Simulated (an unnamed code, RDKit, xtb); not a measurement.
**C3H6F4Si: which of the isomers drawn lies lowest?**

Which of a sample of isomers of C3H6F4Si is the most stable in the gas at 298.15 K, and what are its properties? The sample is small against all isomers, and the most stable one of this formula need not be in it.

The funnel: GFN2-xTB relaxations, single points with a density functional, relaxations at B3LYP-D3(BJ)/def2-SVP, harmonic vibrations (at GFN2-xTB), and a last energy at a higher level. All values are calculated.

### Step 1. Possible bonding patterns

Isomers were taken from a list of plausible structures; this is a sample, not all of them. That gives 6 candidates.

```csv
label,SMILES,spin
c075,C[Si@H](F)CC(F)(F)F,singlet
c117,FCC[SiH2]C(F)(F)F,singlet
c286,CC[Si@H](F)C(F)(F)F,singlet
c588,F[C@H](C[SiH3])C(F)(F)F,singlet
c657,FC[SiH2]CC(F)(F)F,singlet
c907,C[C@](F)([SiH3])C(F)(F)F,singlet
```

Candidates are built by distance geometry, with a force field where one applies, in up to four conformers (letters a to d).

### Step 2. Cheap relaxation of all starts

All 16 starts are relaxed the same way. One of them, c588b (taken from a list of plausible isomers, embedded by distance geometry and MMFF94), in full:

start.xyz

```xyz
14
c588b
C      1.535832    -0.453517    -0.263198
C      0.449916     0.546702    -0.751763
C      1.081694    -1.934803    -0.309062
F      1.731262    -0.112503     1.100451
F      0.866165    -2.328477    -1.543291
F      1.994720    -2.767539     0.270321
F     -0.139022    -2.125248     0.366795
Si     0.251328     0.627416    -2.581591
H      2.419716    -0.377019    -0.719716
H      0.798413     1.524011    -0.404509
H     -0.485937     0.362548    -0.245719
H     -0.414085    -0.607601    -3.066527
H      1.577549     0.722116    -3.233696
H     -0.613194     1.829472    -2.953251
```

Started as:

```
$ xtb start.xyz --gfn 2 --opt
```

Standard output, cut to the lines that bear on the results:

```text
* xtb version 6.7.1
[...]
          :  # basis functions                  44          :
[...]
          :  # electrons                        50          :
[...]
          :  Hamiltonian                  GFN2-xTB          :
[...]
          :  net charge                          0          :
          :  unpaired electrons                  0          :
[...]
   *** convergence criteria satisfied after 12 iterations ***
[...]
   *** GEOMETRY OPTIMIZATION CONVERGED AFTER 17 ITERATIONS ***
[...]
   *** convergence criteria satisfied after 3 iterations ***
[...]
         ::                     SUMMARY                     ::
         :::::::::::::::::::::::::::::::::::::::::::::::::::::
         :: total energy             -30.149865414447 Eh    ::
         :: gradient norm              0.000916952803 Eh/a0 ::
         :: HOMO-LUMO gap              6.273594667599 eV    ::
         ::.................................................::
         :: SCC energy               -30.307135062432 Eh    ::
         :: -> isotropic ES            0.066736441610 Eh    ::
         :: -> anisotropic ES          0.003471996504 Eh    ::
         :: -> anisotropic XC         -0.021959631750 Eh    ::
         :: -> dispersion             -0.009333996868 Eh    ::
         :: repulsion energy           0.157269647985 Eh    ::
         :: add. restraining           0.000000000000 Eh    ::
         :: total charge               0.000000000000 e     ::
         :::::::::::::::::::::::::::::::::::::::::::::::::::::
[...]
        25        2.0000           -0.4391629             -11.9502 (HOMO)
        26                         -0.2086126              -5.6766 (LUMO)
[...]
     #   Z          covCN         q      C6AA      α(0)
     1   6          3.673     0.129    18.702     6.198
     2   6          3.701    -0.184    24.285     7.047
     3   6          3.331     0.479    17.446     6.626
     4   9          0.786    -0.235    11.600     4.023
     5   9          0.791    -0.206    11.301     3.971
     6   9          0.791    -0.186    11.088     3.933
     7   9          0.791    -0.192    11.150     3.944
     8  14          3.642     0.450    98.819    19.063
     9   1          0.924     0.062     2.176     2.307
    10   1          0.924     0.052     2.290     2.366
    11   1          0.924     0.050     2.316     2.380
    12   1          0.920    -0.066     4.503     3.319
    13   1          0.919    -0.077     4.818     3.433
    14   1          0.919    -0.078     4.849     3.444
[...]
     #   Z sym  total        # sym  WBO       # sym  WBO       # sym  WBO
 ---------------------------------------------------------------------------
     1   6      3.901 --     2      1.017     9      0.959     3      0.934
                             4      0.934
     2   6      3.945 --     1      1.017    11      0.982    10      0.979
                             8      0.849
     3   6      3.835 --     6      0.966     7      0.961     5      0.941
                             1      0.934
     4   9      1.016 --     1      0.934
     5   9      1.078 --     3      0.941
     6   9      1.092 --     3      0.966
     7   9      1.087 --     3      0.961
     8  14      3.571 --    12      0.904    13      0.902    14      0.901
                             2      0.849
     9   1      0.996 --     1      0.959
[...]
molecular dipole:
                 x           y           z       tot (Debye)
 q only:       -0.203       1.037      -1.156
   full:       -0.039       0.980      -0.839       3.281
molecular quadrupole (traceless):
[...]
          | TOTAL ENERGY              -30.149865414447 Eh   |
          | GRADIENT NORM               0.000916952803 Eh/α |
          | HOMO-LUMO GAP               6.273594667599 eV   |
           -------------------------------------------------
[...]
```

Hardware: 4 threads of Arm Neoverse V1, shared host.

### Step 3. Distinct minima at GFN2-xTB

16 of the 16 relaxations converged. 16 distinct structures remain:

```csv
label,start,SMILES after,spin,energy (kcal/mol)
c075a,drawn,C[Si@H](F)CC(F)(F)F,singlet,0.0
c075b,drawn,C[Si@H](F)CC(F)(F)F,singlet,1.2
c075c,drawn,C[Si@H](F)CC(F)(F)F,singlet,1.2
c286b,drawn,CC[Si@H](F)C(F)(F)F,singlet,11.7
c286a,drawn,CC[Si@H](F)C(F)(F)F,singlet,12.4
c907a,drawn,C[C@](F)([SiH3])C(F)(F)F,singlet,40.9
c588b,drawn,F[C@H](C[SiH3])C(F)(F)F,singlet,44.9
c657d,drawn,FC[SiH2]CC(F)(F)F,singlet,45.0
c588a,drawn,F[C@H](C[SiH3])C(F)(F)F,singlet,45.1
c657c,drawn,FC[SiH2]CC(F)(F)F,singlet,45.3
c657a,drawn,FC[SiH2]CC(F)(F)F,singlet,45.7
c657b,drawn,FC[SiH2]CC(F)(F)F,singlet,47.4
c117d,drawn,FCC[SiH2]C(F)(F)F,singlet,48.6
c117b,drawn,FCC[SiH2]C(F)(F)F,singlet,49.5
c117c,drawn,FCC[SiH2]C(F)(F)F,singlet,50.4
c117a,drawn,FCC[SiH2]C(F)(F)F,singlet,51.5
```

### Step 4. Second filter: single points

A choice of the minima (the low ones first, few conformers of a pattern, up to a cap) and the lowest that fell apart get a single point at r2SCAN-D4/def2-SVP on the tight-binding geometry, and one at HF/STO-3G for comparison. The lowest singlets are also tried as triplets at the same geometry (label ending in t). The first, c075a:

input.yaml

```yaml
crystal:
  periodic: [false, false, false]
  atoms:
    - {symbol: C, position_ang: [-1.130756, -1.869179, 1.218675]}
    - {symbol: C, position_ang: [0.763269, 0.586079, 0.685644]}
    - {symbol: C, position_ang: [1.997836, -0.235291, 0.492978]}
    - {symbol: F, position_ang: [-1.660214, 0.825463, 1.984532]}
    - {symbol: F, position_ang: [1.745910, -1.432062, -0.068817]}
    - {symbol: F, position_ang: [2.909383, 0.356923, -0.299425]}
    - {symbol: F, position_ang: [2.630585, -0.499151, 1.651648]}
    - {symbol: Si, position_ang: [-0.451798, -0.248247, 1.904801]}
    - {symbol: H, position_ang: [-0.363014, -2.634029, 1.154706]}
    - {symbol: H, position_ang: [-1.542033, -1.733688, 0.220763]}
    - {symbol: H, position_ang: [-1.927462, -2.250469, 1.851548]}
    - {symbol: H, position_ang: [0.107508, -0.290635, 3.245871]}
    - {symbol: H, position_ang: [1.073959, 1.561328, 1.059264]}
    - {symbol: H, position_ang: [0.309892, 0.737462, -0.294205]}
basis:
  gaussian:
    orbitals: def2-SVP
hamiltonian:
  xc: {name: r2SCAN}
  dispersion: d4
scf:
  lower_state_search: off
```

Started as:

```
$ dft run input.yaml --threads 4 --pin off --max-ram 7830MiB --events-out events.jsonl --progress --plain --runs-dir runs
```

Standard output, cut to the lines that bear on the results:

```text
Warning: RAYON_NUM_THREADS=4 ignored (pool sized by the plan → 4); use --threads N
Functional definition: r2SCAN
  name "r2SCAN"
[...]
1610 factors; their error is unknown
[...]
mean field -21936.20794619 eV, -806.1407731267 hartree, gradient 7.6e-6 eV, S^2 0.000000; 0 other end points of the search recorded, 0 dependent functions left out
reference -21936.20795502 eV, -806.1407734511 hartree; 37, 37 occupied and 109, 109 virtual orbitals, 1610 factors
Total energy: -21936.28921571 eV, -806.1437597265 hartree
Checks for a lower state left out: stability, starts, cluster_reference, orbital_swaps, neighbouring_geometries, increment
```

Run time: 2.1 s. Hardware: 4 threads of Arm Neoverse V1, shared host; peak memory 0.2 GiB.

Relative energies in kcal/mol, each column from its lowest structure that stays in one piece:

```csv
label,SMILES,spin,GFN2-xTB,HF/STO-3G,r2SCAN-D4/def2-SVP
c075b,C[Si@H](F)CC(F)(F)F,singlet,1.2,0.0,0.0
c075a,C[Si@H](F)CC(F)(F)F,singlet,0.0,0.1,0.0
c286a,CC[Si@H](F)C(F)(F)F,singlet,12.4,10.1,17.6
c286b,CC[Si@H](F)C(F)(F)F,singlet,11.7,10.2,18.4
c286at,CC[Si@H](F)C(F)(F)F,triplet,–,–,178.7
c075bt,C[Si@H](F)CC(F)(F)F,triplet,–,–,182.6
```

### Step 5. Relaxing the best candidates

3 candidates are relaxed at B3LYP-D3(BJ)/def2-SVP (chosen among the lowest in one piece, one conformer a pattern, with other spins of them). The first, c075b:

input.yaml

```yaml
crystal:
  periodic: [false, false, false]
  atoms:
    - {symbol: C, position_ang: [0.151254, -0.556471, 0.518192]}
    - {symbol: C, position_ang: [0.240952, 0.945659, -2.289998]}
    - {symbol: C, position_ang: [-0.213123, -0.389112, -2.796044]}
    - {symbol: F, position_ang: [-1.231475, 1.853534, -0.098580]}
    - {symbol: F, position_ang: [-1.428607, -0.742584, -2.346592]}
    - {symbol: F, position_ang: [0.619087, -1.385882, -2.437208]}
    - {symbol: F, position_ang: [-0.286594, -0.439753, -4.139183]}
    - {symbol: Si, position_ang: [0.168189, 1.100347, -0.380565]}
    - {symbol: H, position_ang: [0.137748, -0.409645, 1.594559]}
    - {symbol: H, position_ang: [1.019795, -1.161196, 0.275985]}
    - {symbol: H, position_ang: [-0.734516, -1.131299, 0.254686]}
    - {symbol: H, position_ang: [1.189698, 2.051535, 0.031557]}
    - {symbol: H, position_ang: [-0.399113, 1.699981, -2.746646]}
    - {symbol: H, position_ang: [1.251796, 1.096781, -2.663646]}
basis:
  gaussian: {orbitals: def2-SVP}
hamiltonian: {xc: {name: B3LYP}, dispersion: d3bj}
total_charge: 0
relax: {f_tol: 0.006}
scf: {lower_state_search: "off"}
```

Started as:

```
$ dft run input.yaml --threads 4 --pin off --max-ram 7830MiB --events-out events.jsonl --progress --plain --runs-dir runs
```

Standard output, cut to the lines that bear on the results:

```text
Warning: RAYON_NUM_THREADS=4 ignored (pool sized by the plan → 4); use --threads N
[...]
Functional definition: B3LYP
  name "B3LYP"
[...]
1552 factors; integrals over basis functions are off by at most 4.2e-4 eV
[...]
mean field -21943.78029606 eV, -806.4190518518 hartree, gradient 6.6e-6 eV, S^2 0.000000; 0 other end points of the search recorded, 0 dependent functions left out
[...]
reference -21943.78054070 eV, -806.4190608420 hartree; 37, 37 occupied and 109, 109 virtual orbitals, 1552 factors
relax step   1: F+E_penalty+E_count = -21944.31543217 eV  Δ(F+E_penalty+E_count) = +0.000e0 eV  max|allowed force component| = 7.112e-1 eV/Å  Δτ_max = 0.0000 Å  (16 SCF iters, accepted)
[...]
relax step   3: F+E_penalty+E_count = -21944.39800670 eV  Δ(F+E_penalty+E_count) = -8.649e-3 eV  max|allowed force component| = 1.373e-1 eV/Å  Δτ_max = 0.0359 Å  (20 SCF iters, accepted)
[...]
Atom 5 at     0.368908    -1.475852    -2.435430 Å, force    -0.000783     0.000333    -0.000530 eV/Å
Atom 6 at    -0.281316    -0.386463    -4.189606 Å, force     0.000270    -0.000374     0.002208 eV/Å
Atom 7 at     0.088733     1.082349    -0.389374 Å, force    -0.000735     0.000667    -0.000313 eV/Å
Atom 8 at     0.140603    -0.358334     1.623473 Å, force     0.000515     0.000927     0.002101 eV/Å
Atom 9 at     1.228901    -0.982834     0.350977 Å, force     0.000779    -0.000251    -0.000355 eV/Å
Atom 10 at    -0.528809    -1.233645     0.215481 Å, force    -0.000709    -0.000393    -0.000157 eV/Å
Atom 11 at     1.081182     2.099703     0.048302 Å, force     0.000020    -0.000571     0.000359 eV/Å
Atom 12 at    -0.199084     1.739534    -2.753433 Å, force     0.000578     0.000203     0.001002 eV/Å
Atom 13 at     1.349542     0.905792    -2.530799 Å, force     0.000121     0.000761     0.000528 eV/Å
Dipole moment:     0.427927     0.102113     0.144277 e Å
Checks for a lower state left out: stability, starts, cluster_reference, orbital_swaps, neighbouring_geometries, increment
```

Run time: 24 s. Hardware: 4 threads of Arm Neoverse V1, shared host; peak memory 0.39 GiB.

Energy change by step (eV): 0.0000, -0.0739, -0.0826, -0.0767, -0.0845, -0.0874, -0.0887, -0.0898, -0.0900, -0.0900.

After the run. Bond lengths: C2–C3 1.506 Å, C3–F5 1.349 Å, C3–F6 1.350 Å, C3–F7 1.344 Å, C1–Si8 1.861 Å, C2–Si8 1.895 Å, F4–Si8 1.633 Å, C1–H9 1.101 Å, C1–H10 1.102 Å, C1–H11 1.101 Å, Si8–H12 1.487 Å, C2–H13 1.102 Å, C2–H14 1.102 Å. Some angles: C2–C3–F5 111.7°, C2–C3–F6 111.4°, C2–C3–F7 112.5°, F5–C3–F6 106.9°, F5–C3–F7 107.1°, F6–C3–F7 106.9°, C3–C2–Si8 115.7°, C1–Si8–C2 113.1°, C1–Si8–F4 109.3°, C2–Si8–F4 107.3°.

(Part 1 of 2 ends here.)
